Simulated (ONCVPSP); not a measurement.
# An ONCV potential for fluorine, from input to tests

Do these settings give a usable potential? It is generated, then checked for transferability, scattering, ghosts and hardness.

Method: ONCVPSP 4.0.1, PBEsol, scalar-relativistic.

## Step 1: The atom and the settings

The settings as typed:

* element: fluorine (F, Z = 9)
* type: optimised norm-conserving Vanderbilt (ONCV)
* frozen core: [He]
* valence charge: 7
* reference configuration: 2s2 2p5
* partial waves: 2s: rc 0.80 bohr, ncon 4, nbas 8, qcut 7.1 1/bohr, local; 2p: rc 1.30 bohr, ncon 4, nbas 9, qcut 12.2 1/bohr, 2 projectors, debl 1.3 Ha; d scattering state at 0.07 Ha: rc 1.30 bohr, ncon 5, nbas 9, qcut 7.9 1/bohr, 2 projectors, debl 3.3 Ha
* local potential: the s channel
* core correction: Teter function, fcfact 5, rcfact 1.15

The outer shells as boxes (Hund's rule for the drawing; the calculation is spin-unpolarised):

```
[He] core
2s [↑↓]
2p [↑↓][↑↓][↑ ]
```

## Step 2: Generating the potential

F.dat reads:

```
# ATOM AND REFERENCE CONFIGURATION
# atsym  z   nc   nv     iexc    psfile
  F 9.00    1    2  -116133      upf
#
#   n    l    f
    1    0    2.00
    2    0    2.00
    2    1    5.00
#
# PSEUDOPOTENTIAL AND OPTIMIZATION
# lmax
    2
#
#   l,   rc,      ep,       ncon, nbas, qcut
    0    0.80    0.00    4    8    7.10
    1    1.30    0.00    4    9   12.20
    2    1.30    0.07    5    9    7.90
#
# LOCAL POTENTIAL
# lloc, lpopt,  rc(5),   dvloc0
    0    5    0.80    0.00
#
# VANDERBILT-KLEINMAN-BYLANDER PROJECTORs
# l, nproj, debl
    0    0    1.00
    1    2    1.30
    2    2    3.30
#
# MODEL CORE CHARGE
# icmod, fcfact, rcfact
    3    5.00    1.15
#
# LOG DERIVATIVE ANALYSIS
# epsh1, epsh2, depsh
   -3.00    5.00    0.02
#
# OUTPUT GRID
# rlmax, drl
    6.00    0.01
#
# TEST CONFIGURATIONS
# ncnf
    4
# nvcnf
#   n    l    f
    2
    2    0    2.00
    2    1    4.00
#
    2
    2    0    2.00
    2    1    3.00
#
    2
    2    0    2.00
    2    1    2.00
#
    2
    2    0    2.00
    2    1    4.50
#
```

On the command line:

```bash
$ oncvpsp.x < F.dat > F.out
```

What the program wrote to F.out (without the consistency checks and plot data):

```text
ONCVPSP  (Optimized Norm-Conservinng Vanderbilt PSeudopotential)
scalar-relativistic version 4.0.1

#   n    l    f        energy (Ha)
    1    0    2.00    -2.4297297E+01
    2    0    2.00    -1.0922101E+00
    2    1    5.00    -4.0614829E-01

Reference configufation results
  iterations    20
  all-electron total energy (Ha)   -9.94479506D+01

Begin loop to  construct optimized pseudo wave functions
and semi-local pseudopoentials for all angular momenta

Calculating optimized projector #   1

 for l=   0

    Fraction of norm inside rc  0.376800
    Optimizing pswf for qcut=   7.09 a_B^-1,  ecut=  25.12 Ha
    Residual kinetic energy error=  1.45D-02 Ha

    Energy error per electron        Cutoff
         Ha          eV             Ha
         0.01000     0.27211       28.34
         0.00100     0.02721      219.54
         0.00010     0.00272      274.32
         0.00001     0.00027      368.45

   Wellstate for l =  1  n =  3
     eigenvalue =   0.8939
     asymptotic potential =   1.3939
     half-point radius =  2.8997

Calculating optimized projector #   1

 for l=   1

    Fraction of norm inside rc  0.704006
    Optimizing pswf for qcut=  12.20 a_B^-1,  ecut=  74.41 Ha
    Residual kinetic energy error=  3.21D-08 Ha

    Energy error per electron        Cutoff
         Ha          eV             Ha
         0.01000     0.27211       35.12
         0.00100     0.02721       45.41
         0.00010     0.00272       54.21
         0.00001     0.00027       61.04

Calculating optimized projector #   2

 for l=   1

    Fraction of norm inside rc  0.138428
    Optimizing pswf for qcut=  12.20 a_B^-1,  ecut=  74.41 Ha
    Residual kinetic energy error=  5.32D-08 Ha

    Energy error per electron        Cutoff
         Ha          eV             Ha
         0.01000     0.27211       32.83
         0.00100     0.02721       44.46
         0.00010     0.00272       54.07
         0.00001     0.00027       61.60

   Wellstate for l =  2  n =  3
     eigenvalue =   0.0700
     asymptotic potential =   0.5700
     half-point radius = 29.7162

   Wellstate for l =  2  n =  4
     eigenvalue =   3.3700
     asymptotic potential =   3.8700
     half-point radius =  2.5354

Calculating optimized projector #   1

 for l=   2

    Fraction of norm inside rc  0.000019
    Optimizing pswf for qcut=   7.90 a_B^-1,  ecut=  31.18 Ha
    Residual kinetic energy error=  4.54D-09 Ha

    Energy error per electron        Cutoff
         Ha          eV             Ha
         0.01000     0.27211        0.04
         0.00100     0.02721        0.20
         0.00010     0.00272        0.61
         0.00001     0.00027        2.80

Calculating optimized projector #   2

 for l=   2

    Fraction of norm inside rc  0.216033
    Optimizing pswf for qcut=   7.90 a_B^-1,  ecut=  31.18 Ha
    Residual kinetic energy error=  5.46D-04 Ha

    Energy error per electron        Cutoff
         Ha          eV             Ha
         0.01000     0.27211       19.51
         0.00100     0.02721       28.79
         0.00010     0.00272       39.49
         0.00001     0.00027      107.35

Construct Vanderbilt / Kleinmman-Bylander projectors

B matrix Hermiticity error, ll=   1
   1   2    8.1439E-05

  Orthonormal projector coefficients -1.1116E+01 -3.0950E+00

B matrix Hermiticity error, ll=   2
   1   2    9.9741E-07

  Orthonormal projector coefficients -2.0319E+01 -4.0776E+00

Model core correction analysis
  based on d2Exc/dn_idn_j

d2excae - all-electron derivatives

   -5.397148D-02   -4.678444D-02
   -4.678586D-02   -4.581558D-02

d2excps - pseudofunction derivatives with no core correction

   -5.361544D-02   -4.888919D-02
   -4.889031D-02   -4.730895D-02

rms 2nd derivative error    1.674485E-03

rmatch, rhocmatch    0.3276   18.6627

Teter function model core charge with specified parameters

d2excps - pseudofunction derivatives with core correction

   -5.224201D-02   -4.861556D-02
   -4.861610D-02   -4.724536D-02

rms 2nd derivative error    1.713044E-03

Pseudoatom total energy  -23.920776

Diagnostic tests using Vanderbilt-Kleinman-Bylander pseudopotentials
  1 or more projectors used as specified by nproj input data

   l    rcore       rmatch      e in        delta e   norm test  slope test

   0   0.8037126   0.8281151  -1.0922101  -0.0000301   0.9999975   1.0000866

   1   1.3047798   1.3443958  -0.4061483  -0.0000049   1.0000490   1.0000606
   1   1.3047798   1.3443958   0.8938517  -0.0000007   1.0001337   1.0001337

   2   1.3047798   1.3443958   0.0700000  -0.0000013   1.0000327   1.0000327
   2   1.3047798   1.3443958   3.3700000  -0.0000304   1.0001946   1.0001946

 Testing for bound ghosts
   n   l    E NL Schr. Eq   E Basis Diag.   E Cutoff

   2   1       -0.406153       -0.400400    231.83

 Testing for highly-localized positive-energy ghosts
       l    <radius>/rc     E Basis Diag.   E Cutoff

Test configuration 0

   n   l     f        eae           eps        diff
   1   0  2.0000  -24.29729709
   2   0  2.0000   -1.09221012   -1.09224018   -3.01D-05
   2   1  5.0000   -0.40614829   -0.40615318   -4.89D-06

    Total energies and differences
      AE_ref= -9.94479506D+01  AE_tst= -9.94479506D+01  dif=  0.00D+00
      PS_ref= -2.39207756D+01  PS_tst= -2.39207756D+01  dif= -1.92D-13
      PSP excitation error=  1.92D-13

Test configuration 1

   n   l     f        eae           eps        diff
   1   0  2.0000  -25.05871057
   2   0  2.0000   -1.73391728   -1.73423278   -3.15D-04
   2   1  4.0000   -1.03707069   -1.03518543    1.89D-03

    Total energies and differences
      AE_ref= -9.94479506D+01  AE_tst= -9.87380723D+01  dif=  7.10D-01
      PS_ref= -2.39207756D+01  PS_tst= -2.32115273D+01  dif=  7.09D-01
      PSP excitation error=  6.30D-04

Test configuration 2

   n   l     f        eae           eps        diff
   1   0  2.0000  -26.01773783
   2   0  2.0000   -2.48991970   -2.48882591    1.09D-03
   2   1  3.0000   -1.79621314   -1.78756287    8.65D-03

    Total energies and differences
      AE_ref= -9.94479506D+01  AE_tst= -9.73313756D+01  dif=  2.12D+00
      PS_ref= -2.39207756D+01  PS_tst= -2.18094718D+01  dif=  2.11D+00
      PSP excitation error=  5.27D-03

Test configuration 3

   n   l     f        eae           eps        diff
   1   0  2.0000  -27.15917811
   2   0  2.0000   -3.34176194   -3.33542971    6.33D-03
   2   1  2.0000   -2.66750771   -2.64309063    2.44D-02

    Total energies and differences
      AE_ref= -9.94479506D+01  AE_tst= -9.51084546D+01  dif=  4.34D+00
      PS_ref= -2.39207756D+01  PS_tst= -1.96020442D+01  dif=  4.32D+00
      PSP excitation error=  2.08D-02

Test configuration 4

   n   l     f        eae           eps        diff
   1   0  2.0000  -24.65183087
   2   0  2.0000   -1.39705573   -1.39733098   -2.75D-04
   2   1  4.5000   -0.70409978   -0.70355601    5.44D-04

    Total energies and differences
      AE_ref= -9.94479506D+01  AE_tst= -9.91719592D+01  dif=  2.76D-01
      PS_ref= -2.39207756D+01  PS_tst= -2.36448734D+01  dif=  2.76D-01
      PSP excitation error=  8.91D-05
```

Run time: 2.5 s. Hardware: 1 thread of Intel Xeon 6975P-C, shared host.

All-electron and pseudo partial waves u(r) = r·R(r), from the program's wave files:

```tsv
r (bohr)	2p AE	2p PS
0.065	0.0680	0.0286
0.130	0.2073	0.1098
0.195	0.3618	0.2320
0.260	0.5055	0.3783
0.325	0.6275	0.5302
0.390	0.7251	0.6705
0.455	0.7989	0.7868
0.520	0.8509	0.8720
0.585	0.8838	0.9246
0.650	0.9008	0.9483
0.715	0.9050	0.9491
0.780	0.8990	0.9340
0.845	0.8853	0.9095
0.910	0.8656	0.8802
0.975	0.8417	0.8492
1.040	0.8146	0.8178
1.105	0.7854	0.7864
1.170	0.7550	0.7552
1.235	0.7239	0.7239
1.300	0.6926	0.6925
1.365	0.6614	0.6614
1.430	0.6306	0.6306
1.495	0.6005	0.6005
1.560	0.5712	0.5712
1.625	0.5428	0.5428
1.690	0.5154	0.5153
```

Densities times 4π (e/bohr³); a dash where the program caps the true core:

```tsv
r (bohr)	pseudo valence	true core	model core
0.065	5.685	–	84.88
0.195	11.63	–	39.08
0.325	18.22	19.57	7.194
0.455	19.83	2.308	0.3118
0.585	17.26	0.2826	0.0006998
0.715	12.85	0.03564	0.0001997
0.845	8.659	0.004597	7.878e-05
0.975	5.704	0.000606	4.424e-06
1.105	3.768	8.152e-05	7.528e-07
1.235	2.502	1.106e-05	0
1.365	1.667	1.519e-06	0
1.495	1.116	2.126e-07	0
1.625	0.7508	0	0
```

## Step 3: Transferability, from the output's test configurations

The tests as a table, with energies relative to 2s2 2p5.

| valence configuration | charge | ΔE all-electron (eV) | error AE − PS (meV) |
| --- | --- | --- | --- |
| 2s2 2p4 | +1 | 19.317 | +17 |
| 2s2 2p3 | +2 | 57.595 | +143 |
| 2s2 2p2 | +3 | 118.085 | +566 |
| 2s2 2p4.5 | +0.5 | 7.510 | +2.4 |

## Step 4: Logarithmic derivatives

Taken from the files of the generation run. The phase is arctan(r·R′/R) of the radial function R, unwrapped, with energies in Ha. A pole is an energy at which the radial function vanishes at the test radius. The pseudo phase is shifted by a multiple of π to meet the all-electron one at the reference energy. Levels narrower than the energy grid can be missing from the poles. The last column is the largest difference on the grid between −0.5 and +0.5 Ha.

```tsv
channel	radius (bohr)	reference (Ha)	poles AE	poles PS	window around the reference with phases within 0.05 rad (Ha)	largest difference near zero (rad)
s	0.81	-1.09	none	none	the whole range	0.003
p	1.32	-0.41	0.61	0.61	the whole range	0.000
d	1.32	0.07	none	none	the whole range	0.000
```

Phases (rad) along the scan:

```tsv
E (Ha)	s AE	s PS	d AE	d PS
-2.98	-0.179	-0.188	1.222	1.222
-2.54	-0.363	-0.369	1.197	1.197
-2.10	-0.535	-0.538	1.167	1.167
-1.66	-0.689	-0.689	1.131	1.131
-1.22	-0.820	-0.820	1.084	1.084
-0.78	-0.931	-0.931	1.024	1.024
-0.34	-1.024	-1.025	0.943	0.943
0.10	-1.102	-1.104	0.830	0.830
0.54	-1.168	-1.171	0.664	0.664
0.98	-1.224	-1.229	0.417	0.417
1.42	-1.272	-1.279	0.066	0.066
1.86	-1.313	-1.323	-0.344	-0.344
2.30	-1.350	-1.361	-0.703	-0.703
2.74	-1.383	-1.396	-0.957	-0.957
3.18	-1.412	-1.428	-1.129	-1.129
3.62	-1.438	-1.457	-1.247	-1.247
4.06	-1.462	-1.484	-1.333	-1.333
4.50	-1.484	-1.510	-1.399	-1.399
4.94	-1.504	-1.534	-1.452	-1.452
```

## Step 5: Plane-wave cutoff and ghosts

Read off the output, the cutoffs (Ha) at which the residual kinetic energy of the hardest occupied pseudo-wave falls to 1 and 0.1 mHa per electron: 220 Ha and 274 Ha.

The program's own ghost test: no bound ghost flagged; no localised positive-energy state flagged.

Cutoff (Ha) at which the first wave of each channel reaches a given error (Ha per electron):

```tsv
error	s	p	d
1.0e-02	28.3	35.1	0.0
3.2e-03	82.6	40.7	0.1
1.0e-03	219.5	45.4	0.2
3.2e-04	253.0	50.2	0.4
1.0e-04	274.3	54.2	0.6
3.2e-05	294.5	57.9	1.1
1.0e-05	368.4	61.0	2.8
```

## Step 6: Outcome

| quantity | value |
| --- | --- |
| cutoffs for 1 and 0.1 mHa per electron, occupied waves | 220 Ha and 274 Ha |
| bound ghosts | none found |
| GHOST(+) flags | none at low energy |
| largest test error (AE − PS) | +566 meV, for 2s2 2p2 |
| largest phase difference near zero energy, channels read | 0.003 rad |
| rms error of d²Exc/dn², without and with the model core | 1.67 and 1.71 mHa |

In words: The worst unpolarised test, 2s2 2p2, is off by 566 meV on 118.1 eV; by total energies transferability rates as poor. That test lies far up in energy; among those under 40 eV, nearer to bonding, the largest error is 17 meV. It counts as very hard, with 220 Ha needed at the looser tolerance. At the looser tolerance the 2s wave is the slowest; 2p needs 45 Ha. The program's ghost test flags no bound state. Near zero energy the phases of the channels with partial waves agree within 0.003 rad. All of this concerns the isolated atom, not yet a solid.
